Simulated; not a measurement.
# WF5: a trial structure relaxed

Where does WF5 go from the start given, CaCu5 type (P6/mmm, No. 191)?

Program: an electronic-structure code. Level of theory: DFT PBE, scalar-relativistic, plane waves, PAW. These are calculated values, not measurements.

3 further runs of the same task are left out: 3 set aside as unsound or not needed.

## 1. Starting point

It takes space group P6/mmm (No. 191, hexagonal). Conventional cell: a = 5.115 Å, b = 5.115 Å, c = 4.108 Å, α = 90.00°, β = 90.00°, γ = 120.00°. W (site symmetry 6/mmm) has 18 F at 2.95 to 3.28 Å as nearest neighbours. F (site symmetry -6m2) is surrounded by 9 F at 2.53 to 2.95 Å and 3 W at 2.95 Å. F (site symmetry mmm) is surrounded by 8 F at 2.53 to 2.56 Å and 4 W at 3.28 Å.

As a file:

```
W F
1.0
     5.11459    0.00000    0.00000
    -2.55730    4.42937    0.00000
     0.00000    0.00000    4.10778
W F
1 5
Direct
  0.00000 0.00000 0.00000
  0.33333 0.66667 0.00000
  0.66667 0.33333 0.00000
  0.50000 0.00000 0.50000
  0.50000 0.50000 0.50000
  0.00000 0.50000 0.50000
```

This is candidate A: CaCu5 type (P6/mmm, No. 191).

## 2. Quick check of gap, pressure and forces (candidate A)

File input.yaml:

```yaml
crystal:
  lattice:
    - [5.1145908332, 0.0, 0.0]
    - [-2.5572954166, 4.4293655915, 0.0]
    - [0.0, 0.0, 4.1077816141]
  atoms:
    - { symbol: W, position: [0.0, 0.0, 0.0] }
    - { symbol: F, position: [0.3333333333, 0.6666666667, 0.0] }
    - { symbol: F, position: [0.6666666667, 0.3333333333, 0.0] }
    - { symbol: F, position: [0.5, 0.0, 0.5] }
    - { symbol: F, position: [0.5, 0.5, 0.5] }
    - { symbol: F, position: [0.0, 0.5, 0.5] }
basis:
  ecutwfc: 420
kpoints:
  mp_grid: { grid: [6, 6, 4] }
hamiltonian:
  xc: pbe
scf:
  occupations: { method: gaussian, width: 0.1 }
  lower_state_search: "off"
output:
  forces: true
  stress: true
  eigenvalues: true
```

Started as:

```console
> dft run input.yaml --threads 1 --pin off --max-ram 2560MiB --backend cpu --events-out ev --progress --plain --runs-dir out
```

The log of the run (excerpt; [...] marks lines left out):

```text
Warning: RAYON_NUM_THREADS=1 ignored (pool sized by the plan → 1); use --threads N
[...]
Pseudopotentials: kind: paw
Pseudopotential: W, paw, valence charge 14, recommended cutoff 420 eV (normal), W.paw
Pseudopotential: F, paw, valence charge 7, recommended cutoff 420 eV (normal), F.paw
Functional definition: PBE
[...]
Crystal: 6 atoms, lattice volume = 93.059 Å³
Basis set: ecut = 420 eV, 1819 PW (Γ), exchange–correlation on 72×72×60 points (8 copies of the dense FFT grid, shifted against one another)
Bands: 31, of which v1, the nominal top of the filled ones, is band 25 counted from 1 (24 counted from 0)
Symmetry: 24 space group operations
Space group: P6/mmm (ITA 191), of the structure as read, at distance tolerance 4.5e-5 Å
[...]
SCF converged after 9 iterations
Free energy (F): -14407.491231 eV
[...]
E sigma→0 (E₀):  -14407.431327 eV
Entropy (-TS):   -0.119809 eV (-19.968 meV/atom)
Fermi energy:    2.216542 eV
[...]
--- Forces (eV/Å), atoms counted from 1 ---
  atom   1  W      0.00000000     0.00000000     0.00000000
  atom   2  F      0.00000000    -0.00000000     0.00000000
  atom   3  F     -0.00000000     0.00000000     0.00000000
  atom   4  F      0.00000000     0.00000000     0.00000000
  atom   5  F      0.00000000    -0.00000000     0.00000000
  atom   6  F     -0.00000000     0.00000000     0.00000000
[...]
--- Stress (GPa, compression-positive) ---
      -26.013127       0.000000       0.000000
        0.000000     -26.013127       0.000000
        0.000000       0.000000      -4.583664
  P = ⅓ Tr σ = -18.8700 GPa (-188.700 kbar)
--- Band table (eV; the first three rows and the last of 21) ---
[...]
```

Run time: 1.6 s. Hardware: 1 thread of Intel Xeon 6975P-C (Granite Rapids), shared host; peak memory 0.38 GiB.

From the probe: pressure -18.9 GPa, largest force 0.00 eV/Å, gap on this mesh none (metal). Stress or forces are large, so a loose relaxation on a coarse mesh comes first.

## 3. Coarse relaxation (candidate A)

File input.yaml:

```yaml
crystal:
  lattice:
    - [5.1145908332, 0.0, 0.0]
    - [-2.5572954166, 4.4293655915, 0.0]
    - [0.0, 0.0, 4.1077816141]
  atoms:
    - { symbol: W, position: [0.0, 0.0, 0.0], spin: 3.09 }
    - { symbol: F, position: [0.3333333333, 0.6666666667, 0.0], spin: 0.17 }
    - { symbol: F, position: [0.6666666667, 0.3333333333, 0.0], spin: 0.17 }
    - { symbol: F, position: [0.5, 0.0, 0.5], spin: 0.69 }
    - { symbol: F, position: [0.5, 0.5, 0.5], spin: 0.69 }
    - { symbol: F, position: [0.0, 0.5, 0.5], spin: 0.69 }
basis:
  ecutwfc: 420
kpoints:
  mp_grid: { grid: [6, 6, 4] }
hamiltonian:
  xc: pbe
scf:
  occupations: { method: gaussian, width: 0.1 }
  lower_state_search: "off"
output:
  forces: true
  stress: true
  eigenvalues: true
  populations: true
magnetization:
  spin_polarized: true
relax:
  adjacent_minimum: "off"
  f_tol: 0.04
  max_steps: 70
  cell: { stress_tol: 0.4 }
```

Started as:

```console
> dft run input.yaml --threads 1 --pin off --max-ram 2560MiB --backend cpu --events-out ev --progress --plain --runs-dir out
```

The log of the run:

```text
Warning: RAYON_NUM_THREADS=1 ignored (pool sized by the plan → 1); use --threads N
Engine: dft, x86_64-unknown-linux-gnu
[... 4 set-up lines as earlier in the session ...]
  parameter kappa = 0.804
  parameter beta = 0.06672455060314922
  exchange = pbe_x(kappa = kappa, mu = beta*pi^2/3)
  correlation = pbe_c(beta = beta)
Crystal: 6 atoms, lattice volume = 93.059 Å³
Basis set: ecut = 420 eV, 1819 PW (Γ), exchange–correlation on 72×72×60 points (8 copies of the dense FFT grid, shifted against one another)
Bands: 34, of which v1, the nominal top of the filled ones, is band 25 counted from 1 (24 counted from 0)
[... 2 set-up lines as earlier in the session ...]
Magnetic group: BNS 191.233 (UNI 1463), of the structure as read, at distance tolerance 4.5e-5 Å
k-points: 21 of 144
Non-local potential: W, projectors of the file, l = 0: 3, l = 1: 2, l = 2: 2, l = 3: 1
Non-local potential: F, projectors of the file, l = 0: 2, l = 1: 2, l = 2: 1
PAW form: soft (Blöchl's): semilocal exchange-correlation on the pseudo side does not see the compensation charge
PAW one-centre angular grid: W, 590 points (default); XC on 64 Gauss nodes
PAW one-centre angular grid: F, 110 points (default); XC on 64 Gauss nodes
Starting moments: Σ|m| = 5.5 μB on 6 of 6 sites
Initial wavefunctions: pseudopotential atomic-orbital guess
Functional: x = pbe(κ = 0.804, μ = 0.2195149727645171), c = pbe(β = 0.06672455060314922)
SCF iter   1: F=—  HF=-14408.501086 eV  |F-HF|=—  |Δ(HF+E_count)|=         —  Δρ=6.25e-2 (↑3.82e-2 ↓6.25e-2)  dr2=3.00e0  dr2_m=1.30e0  M=6.036 μB ∫|m|=6.055 μB  β_m=0.30  ethr=3.10e-3  ⟨swp⟩=6.4  Hψ=5958  notcnv=0
preconditioner: auto → Kerker (q_TF=auto, 2.452 Å⁻¹)  [metal: Δε(μ)=0.008 eV  Ē_g=11.056 eV  σ=0.100 eV  W_gap=0.04  n_scr=20 (ndim 8)  ℏωp=24.6 eV  f_vac=0.000  D(μ)=9.65/eV (n_scr^D=136)]
spin=Collinear: Kerker preconditioning applied to the charge; magnetization (m = ρ↑ − ρ↓) channel mixes plain (no charge-response kernel on spin).
SCF iter   2: F=—  HF=-14408.804548 eV  |F-HF|=—  |Δ(HF+E_count)|=   3.03e-1  Δρ=5.48e-2 (↑4.65e-2 ↓5.48e-2)  dr2=7.80e0  dr2_m=1.46e0  M=3.206 μB ∫|m|=3.395 μB  β_m=0.30  ethr=3.10e-3  ⟨swp⟩=2.4  Hψ=2586  notcnv=0  defer=62
SCF iter   3: F=—  HF=-14408.739255 eV  |F-HF|=—  |Δ(HF+E_count)|=   6.53e-2  Δρ=3.80e-2 (↑2.38e-2 ↓3.80e-2)  dr2=7.47e-1  dr2_m=5.06e-1  M=5.398 μB ∫|m|=5.497 μB  β_m=1.00  ethr=3.10e-3  ⟨swp⟩=2.0  Hψ=1648  notcnv=0  defer=61
SCF iter   4: F=—  HF=-14408.941579 eV  |F-HF|=—  |Δ(HF+E_count)|=   2.02e-1  Δρ=1.88e-2 (↑1.26e-2 ↓1.88e-2)  dr2=4.22e-1  dr2_m=5.17e-2  M=5.766 μB ∫|m|=5.897 μB  β_m=1.00  ethr=1.53e-3  ⟨swp⟩=3.0  Hψ=2828  notcnv=0  defer=62
SCF iter   5: F=—  HF=-14408.952895 eV  |F-HF|=—  |Δ(HF+E_count)|=   1.13e-2  Δρ=7.03e-3 (↑7.03e-3 ↓4.92e-3)  dr2=8.22e-2  dr2_m=4.77e-3  M=5.719 μB ∫|m|=5.871 μB  β_m=0.30  ethr=8.62e-4  ⟨swp⟩=2.1  Hψ=2398  notcnv=0  defer=71
SCF iter   6: F=—  HF=-14408.997840 eV  |F-HF|=—  |Δ(HF+E_count)|=   4.49e-2  Δρ=6.64e-3 (↑5.45e-3 ↓6.64e-3)  dr2=1.08e-1  dr2_m=6.93e-3  M=5.798 μB ∫|m|=5.960 μB  β_m=0.30  ethr=1.68e-4  ⟨swp⟩=2.0  Hψ=1912  notcnv=0  defer=71
SCF iter   7: F=—  HF=-14409.042066 eV  |F-HF|=—  |Δ(HF+E_count)|=   4.42e-2  Δρ=1.34e-2 (↑1.02e-2 ↓1.34e-2)  dr2=4.03e-1  dr2_m=6.32e-2  M=5.134 μB ∫|m|=5.328 μB  β_m=0.30  ethr=1.68e-4  ⟨swp⟩=2.0  Hψ=1677  notcnv=0  defer=71
SCF iter   8: F=—  HF=-14409.034203 eV  |F-HF|=—  |Δ(HF+E_count)|=   7.86e-3  Δρ=4.87e-3 (↑3.80e-3 ↓4.87e-3)  dr2=6.47e-2  dr2_m=6.34e-3  M=5.369 μB ∫|m|=5.553 μB  β_m=1.00  ethr=1.68e-4  ⟨swp⟩=1.0  Hψ=1545  notcnv=0  defer=71
SCF iter   9: F=—  HF=-14409.037724 eV  |F-HF|=—  |Δ(HF+E_count)|=   3.52e-3  Δρ=4.43e-3 (↑3.52e-3 ↓4.43e-3)  dr2=1.26e-2  dr2_m=1.15e-2  M=5.617 μB ∫|m|=5.792 μB  β_m=1.00  ethr=1.32e-4  ⟨swp⟩=1.5  Hψ=1458  notcnv=0  defer=71
SCF iter  10: F=—  HF=-14409.041978 eV  |F-HF|=—  |Δ(HF+E_count)|=   4.25e-3  Δρ=3.33e-3 (↑2.41e-3 ↓3.33e-3)  dr2=2.98e-2  dr2_m=2.75e-3  M=5.721 μB ∫|m|=5.896 μB  β_m=1.00  ethr=2.58e-5  ⟨swp⟩=1.0  Hψ=1369  notcnv=0  defer=71
SCF iter  11: F=—  HF=-14409.042061 eV  |F-HF|=—  |Δ(HF+E_count)|=   8.28e-5  Δρ=1.87e-3 (↑1.78e-3 ↓1.87e-3)  dr2=1.68e-2  dr2_m=1.45e-4  M=5.714 μB ∫|m|=5.892 μB  β_m=0.30  ethr=2.58e-5  ⟨swp⟩=1.0  Hψ=1384  notcnv=0  defer=71
Mixer restart at iter 11: flushing history
spin-set hold released at iteration 11 (site moments contracting): the magnetisation degrees of freedom join the quasi-Newton model from the next iteration; the mixer history was flushed
SCF iter  12: F=—  HF=-14409.043780 eV  |F-HF|=—  |Δ(HF+E_count)|=   1.72e-3  Δρ=2.96e-3 (↑2.07e-3 ↓2.96e-3)  dr2=1.04e-2  dr2_m=3.63e-3  M=5.567 μB ∫|m|=5.751 μB  β_m=0.24  ethr=2.58e-5  ⟨swp⟩=1.0  Hψ=1404  notcnv=0  defer=71
SCF iter  13: F=—  HF=-14409.043682 eV  |F-HF|=—  |Δ(HF+E_count)|=   9.89e-5  Δρ=9.01e-4 (↑9.01e-4 ↓8.66e-4)  dr2=3.10e-4  dr2_m=5.29e-4  M=5.634 μB ∫|m|=5.815 μB  β_m=0.16  ethr=2.12e-5  ⟨swp⟩=1.0  Hψ=1522  notcnv=0  defer=71
SCF iter  14: F=—  HF=-14409.044564 eV  |F-HF|=—  |Δ(HF+E_count)|=   8.83e-4  Δρ=7.97e-4 (↑7.01e-4 ↓7.97e-4)  dr2=2.32e-4  dr2_m=3.89e-4  M=5.624 μB ∫|m|=5.805 μB  β_m=0.20  ethr=6.32e-7  ⟨swp⟩=1.6  Hψ=1578  notcnv=0  defer=71
SCF iter  15: F=—  HF=-14409.045283 eV  |F-HF|=—  |Δ(HF+E_count)|=   7.19e-4  Δρ=3.78e-4 (↑3.41e-4 ↓3.78e-4)  dr2=3.84e-5  dr2_m=9.60e-5  M=5.620 μB ∫|m|=5.801 μB  β_m=0.46  ethr=4.74e-7  ⟨swp⟩=2.4  Hψ=2157  notcnv=0  defer=71
SCF iter  16: F=—  HF=-14409.045369 eV  |F-HF|=—  |Δ(HF+E_count)|=   8.53e-5  Δρ=6.27e-5 (↑4.65e-5 ↓6.27e-5)  dr2=4.48e-6  dr2_m=1.29e-6  M=5.617 μB ∫|m|=5.799 μB  β_m=0.63  ethr=7.83e-8  ⟨swp⟩=2.0  Hψ=2375  notcnv=0  defer=71
SCF iter  17: F=—  HF=-14409.045371 eV  |F-HF|=—  |Δ(HF+E_count)|=   2.27e-6  Δρ=2.17e-5 (↑2.17e-5 ↓1.91e-5)  dr2=1.51e-6  dr2_m=1.73e-7  M=5.617 μB ∫|m|=5.799 μB  β_m=0.81  ethr=9.14e-9  ⟨swp⟩=2.4  Hψ=2142  notcnv=0  defer=71
SCF iter  18: F=-14409.045371 eV  HF=-14409.045371 eV  |F-HF|=1.83e-8  |Δ(HF+E_count)|=   2.84e-7  Δρ=6.58e-6 (↑3.70e-6 ↓6.58e-6)  dr2=3.24e-8  dr2_m=1.34e-8  M=5.616 μB ∫|m|=5.798 μB  ethr=2.04e-10  ⟨swp⟩=9.2  Hψ=5585  notcnv=0
SCF 1 converged in 18 iterations: F = -14409.045371 eV  dr2 = 3.24e-8
relax step   1: F+E_penalty+E_count = -14409.04537116 eV  Δ(F+E_penalty+E_count) = +0.000e0 eV  max|allowed force component| = 5.782e-18 eV/Å  Δτ_max = 0.0000 Å  P = -14.057 GPa  Ω = 93.059 Å³  (18 SCF iters, dr2 threshold 1.00e-7 eV, accepted)
[... from here on, the SCF cycles and remarks between the steps are left out ...]
relax step   2: F+E_penalty+E_count = -14410.36998945 eV  Δ(F+E_penalty+E_count) = -1.325e0 eV  max|allowed force component| = 1.099e-17 eV/Å  Δτ_max = 0.0000 Å  P = -14.744 GPa  Ω = 84.506 Å³  energy of the carried Pulay correction = +3.902e-2 eV  (11 SCF iters, dr2 threshold 6.00e-7 eV, accepted)
relax step   3: F+E_penalty+E_count = -14411.78951767 eV  Δ(F+E_penalty+E_count) = -1.420e0 eV  max|allowed force component| = 1.494e-17 eV/Å  Δτ_max = 0.0000 Å  P = -14.542 GPa  Ω = 76.716 Å³  energy of the carried Pulay correction = +7.794e-2 eV  (11 SCF iters, dr2 threshold 6.00e-7 eV, accepted)
relax step   4: F+E_penalty+E_count = -14413.24363605 eV  Δ(F+E_penalty+E_count) = -1.454e0 eV  max|allowed force component| = 1.609e-17 eV/Å  Δτ_max = 0.0000 Å  P = -11.348 GPa  Ω = 69.979 Å³  energy of the carried Pulay correction = +1.143e-1 eV  (12 SCF iters, dr2 threshold 6.00e-7 eV, accepted)
relax step   5: F+E_penalty+E_count = -14414.27582849 eV  Δ(F+E_penalty+E_count) = -1.032e0 eV  max|allowed force component| = 8.095e-18 eV/Å  Δτ_max = 0.0000 Å  P = -2.380 GPa  Ω = 64.018 Å³  energy of the carried Pulay correction = +1.488e-1 eV  (13 SCF iters, dr2 threshold 6.00e-7 eV, accepted)
relax step   6: F+E_penalty+E_count = -14414.51282503 eV  Δ(F+E_penalty+E_count) = -2.370e-1 eV  max|allowed force component| = 1.638e-18 eV/Å  Δτ_max = 0.0000 Å  P = +2.084 GPa  Ω = 63.329 Å³  energy of the carried Pulay correction = +1.513e-1 eV  (13 SCF iters, dr2 threshold 6.00e-7 eV, accepted)
relax step   7: F+E_penalty+E_count = -14414.51377474 eV  Δ(F+E_penalty+E_count) = -9.497e-4 eV  max|allowed force component| = 2.409e-19 eV/Å  Δτ_max = 0.0000 Å  P = -1.520 GPa  Ω = 65.572 Å³  energy of the carried Pulay correction = +1.363e-1 eV  (10 SCF iters, dr2 threshold 6.00e-7 eV, accepted)
relax step   8: F+E_penalty+E_count = -14414.52346641 eV  Δ(F+E_penalty+E_count) = -9.692e-3 eV  max|allowed force component| = 1.156e-18 eV/Å  Δτ_max = 0.0000 Å  P = +0.051 GPa  Ω = 64.714 Å³  energy of the carried Pulay correction = +1.419e-1 eV  (8 SCF iters, dr2 threshold 6.00e-7 eV, accepted)
relax step   9: F+E_penalty+E_count = -14414.59815360 eV  Δ(F+E_penalty+E_count) = -7.469e-2 eV  max|allowed force component| = 1.156e-18 eV/Å  Δτ_max = 0.0000 Å  P = +1.268 GPa  Ω = 64.714 Å³  stress off target by 5.05e0 GPa  SCF on the basis re-selected at this cell (its energy is not comparable with the rows above)  (9 SCF iters)
relax step  10: F+E_penalty+E_count = -14414.62692925 eV  Δ(F+E_penalty+E_count) = -2.878e-2 eV  max|allowed force component| = 4.698e-19 eV/Å  Δτ_max = 0.0000 Å  P = +0.865 GPa  Ω = 65.865 Å³  energy of the carried Pulay correction = -9.347e-3 eV  (11 SCF iters, dr2 threshold 6.00e-7 eV, accepted)
relax step  11: F+E_penalty+E_count = -14414.62703972 eV  Δ(F+E_penalty+E_count) = -1.105e-4 eV  max|allowed force component| = 5.397e-18 eV/Å  Δτ_max = 0.0000 Å  P = -0.063 GPa  Ω = 66.938 Å³  energy of the carried Pulay correction = -1.737e-2 eV  (8 SCF iters, dr2 threshold 6.00e-7 eV, accepted)
relax step  12: F+E_penalty+E_count = -14414.65656226 eV  Δ(F+E_penalty+E_count) = -2.952e-2 eV  max|allowed force component| = 7.903e-18 eV/Å  Δτ_max = 0.0000 Å  P = +0.658 GPa  Ω = 66.938 Å³  stress off target by 1.57e0 GPa  SCF on the basis re-selected at this cell (its energy is not comparable with the rows above)  (8 SCF iters)
relax step  13: F+E_penalty+E_count = -14414.65633296 eV  Δ(F+E_penalty+E_count) = +2.293e-4 eV  max|allowed force component| = 9.252e-18 eV/Å  Δτ_max = 0.0000 Å  P = +0.281 GPa  Ω = 67.703 Å³  energy of the carried Pulay correction = -5.538e-3 eV  (8 SCF iters, dr2 threshold 6.00e-7 eV, accepted)
relax step  14: F+E_penalty+E_count = -14414.65404883 eV  Δ(F+E_penalty+E_count) = +2.284e-3 eV  max|allowed force component| = 4.626e-18 eV/Å  Δτ_max = 0.0000 Å  P = +0.010 GPa  Ω = 68.078 Å³  energy of the carried Pulay correction = -8.350e-3 eV  (6 SCF iters, dr2 threshold 5.49e-7 eV, accepted)
relax step  15: F+E_penalty+E_count = -14414.66322748 eV  Δ(F+E_penalty+E_count) = -9.179e-3 eV  max|allowed force component| = 8.095e-18 eV/Å  Δτ_max = 0.0000 Å  P = +0.105 GPa  Ω = 68.078 Å³  stress off target by 3.31e-1 GPa  SCF on the basis re-selected at this cell (its energy is not comparable with the rows above)  (7 SCF iters)
basis re-selected at this cell: Δ(F+E_penalty+E_count) = -9.179e-3 eV, ΔP = +0.095 GPa vs the last step (what re-selecting the basis moved, of the pressure what is left beyond the Pulay correction that the steps carried, after the strain that the cell walked since its last selection, with what the two solves' SCF thresholds leave and, on support functions, any second-order correction that the steps lacked; it is no measure of the basis error at this ecutwfc). This SCF's stress stands 3.31e-1 GPa from its target on what of the cell is left free (relax.cell.stress_tol is 4.00e-1 GPa) and its largest allowed force component is 8.10e-18 eV/Å (relax.f_tol is 4.00e-2 eV/Å): within both
SCF converged after 7 iterations
Magnetization: 4.1104 μB (26.5552 up, 22.4448 down)
Absolute magnetization: 4.2459 μB (∫|ρ↑−ρ↓|, with the PAW one-centre terms)
Spin contamination: 0.0173 ħ² per cell (⟨S²⟩ above its minimum at these occupations)
Per-site moments (μB) at R_I (Å): [(1.8501033640246713, 0.9482108082108348), (-0.004817693157794954, 0.9482108082108347), (-0.004817693157795083, 0.9482108082108347), (0.3780974727787646, 0.8211746480535572), (0.37809747277876493, 0.8211746480535571), (0.37809747277876443, 0.8211746480535571)]
Free energy (F): -14414.663227 eV
Harris-Foulkes:  -14414.663227 eV  (|F-HF|=3.40e-10)
Internal energy: -14414.625209 eV  (E = F + TS)
E sigma→0 (E₀):  -14414.644218 eV
Entropy (-TS):   -0.038018 eV (-6.336 meV/atom)
Fermi energy:    7.082521 eV
--- Per-component energies (eV) ---
  E_band       = -388.521186
  E_kinetic    = 1464.832350
  E_local      = -3503.646130  (includes V_loc(G=0)·N_el)
  E_nonlocal   = 371.802486
  E_hartree    = 1234.215561
  E_xc         = -656.892599
  E_vxc        = -738.330838  (∫ρ·V_xc dr)
  E_paw        = -9561.928191  (= ΣΔE_a)
  E_vpaw       = -451.620427  (= ΣTr[D̂ρ^β])
  E_aug_tail   = 0.010130  (compensation charges beyond the density's cutoff)
  E_ewald      = -3763.018817
  E_smearing   = -0.038018  (= −TS)
  E_closure    = -0.000000  (closes the sum)
  Σ components = -14414.663227   (vs F -14414.663227, Δ=0.00e0)
--- Forces (eV/Å), atoms counted from 1 ---
  atom   1  W      0.00000000     0.00000000     0.00000000
  atom   2  F      0.00000000     0.00000000     0.00000000
  atom   3  F     -0.00000000    -0.00000000     0.00000000
  atom   4  F      0.00000000     0.00000000     0.00000000
  atom   5  F      0.00000000     0.00000000     0.00000000
  atom   6  F      0.00000000     0.00000000     0.00000000
  max |Σ_I F_I| component: 5.78e-19 eV/Å
--- Stress (GPa, compression-positive) ---
       -0.008278       0.000000       0.000000
       -0.000000      -0.008278       0.000000
        0.000000       0.000000       0.331218
  P = ⅓ Tr σ = 0.1049 GPa (1.049 kbar)
--- Band table (eV; the first three rows and the last of 42) ---
  k-point 0 ↑: bands = ["-68.7418", "-33.2187", "-33.2187", "-32.6929", "-18.0888", "-16.6669", "-16.4654", "-13.7261", "-13.7261", "-1.3587", "-1.3587", "-0.2667", "0.3470", "1.9235", "1.9235", "2.4133", "2.4133", "2.6640", "3.6731", "4.9742", "4.9742", "6.2772", "6.2772", "6.3068", "6.7680", "7.3160", "7.3160", "9.0098", "9.2660", "9.2660", "15.9753", "19.7262", "19.7262", "20.4589"]
[... 3 lines left out ...]
--- Relaxed structure (12 steps of the walk, 12 accepted, 3 SCFs on fresh bases) ---
  F+E_penalty+E_count = -14414.66322748 eV   max|allowed force component| = 8.095e-18 eV/Å   (the final SCF, on the basis selected at the relaxed cell)
  cell:  # Å, volume = 68.0775 Å³
    - [3.9814528390475505, 1.3019512906124443e-33, 0.0]
    - [-1.9907264195237753, 3.448039302584855, 0.0]
    - [0.0, 0.0, 4.958952878099123]
  atoms:
    - { symbol: W, position: [-1.122799277096706e-34, 1.522493535668947e-35, 0.0] }
    - { symbol: F, position: [0.33333333333333315, 0.6666666666666665, 0.0] }
    - { symbol: F, position: [0.6666666666666667, 0.33333333333333326, 0.0] }
    - { symbol: F, position: [0.5, 1.8170372959162743e-34, 0.4999999999999999] }
    - { symbol: F, position: [0.49999999999999994, 0.4999999999999999, 0.4999999999999999] }
    - { symbol: F, position: [-5.551115123125783e-17, 0.4999999999999999, 0.4999999999999999] }
--- Löwdin populations: 6 sites ---
  site symbol       q [e]    m [muB]
     0      W     12.3280     2.9537
     1      F      7.4163    -0.0119
     2      F      7.4163    -0.0119
     3      F      7.2356     0.3813
     4      F      7.2356     0.3813
     5      F      7.2356     0.3813
  spilling = 0.002706 (of n_electrons = 49.000000)
```

Run time: 62 s. Hardware: 1 thread of Intel Xeon 6975P-C (Granite Rapids), shared host; peak memory 0.45 GiB.

Relaxation path:

```csv
step,E - E(step 1) (eV/cell),largest force component (eV/Å),pressure (GPa),volume (Å³)
1,0.0000,0.0000,-14.06,93.06
2,-1.3246,0.0000,-14.74,84.51
3,-2.7441,0.0000,-14.54,76.72
4,-4.1983,0.0000,-11.35,69.98
5,-5.2305,0.0000,-2.38,64.02
6,-5.4675,0.0000,2.08,63.33
7,-5.4684,0.0000,-1.52,65.57
8,-5.4781,0.0000,0.05,64.71
9,-5.5528,0.0000,1.27,64.71
10,-5.5816,0.0000,0.86,65.87
11,-5.5817,0.0000,-0.06,66.94
12,-5.6112,0.0000,0.66,66.94
13,-5.6110,0.0000,0.28,67.70
14,-5.6087,0.0000,0.01,68.08
15,-5.6179,0.0000,0.10,68.08
```

Step 1 is the start. Steps 9, 12, 15 each repeat the geometry before them on a plane-wave basis chosen anew, so the energy can jump there without any move. The walk judges its steps with a correction for the finite basis (Pulay term) that this column leaves out, so accepted steps can climb here and lower ones be refused.

|  | before | after | change |
| --- | --- | --- | --- |
| a (Å) | 5.115 | 3.981 | -22.2 % |
| b (Å) | 5.115 | 3.981 | -22.2 % |
| c (Å) | 4.108 | 4.959 | +20.7 % |
| volume (Å³/atom) | 15.51 | 11.35 | -26.8 % |
| shortest distance (Å) | 2.530 | 1.991 | -21.3 % |
| space group (0.01 Å) | P6/mmm | P6/mmm | same |

Forces and stress were held to the start's 24 operations: a distortion of lower symmetry was not tested.

Site by site:

```csv
atom,moment in the atom's sphere (μB),Löwdin electrons
W1,1.85,12.33
F2,0.00,7.42
F3,0.00,7.42
F4,0.38,7.24
F5,0.38,7.24
F6,0.38,7.24
```

(Continued in part 2 of 3.)
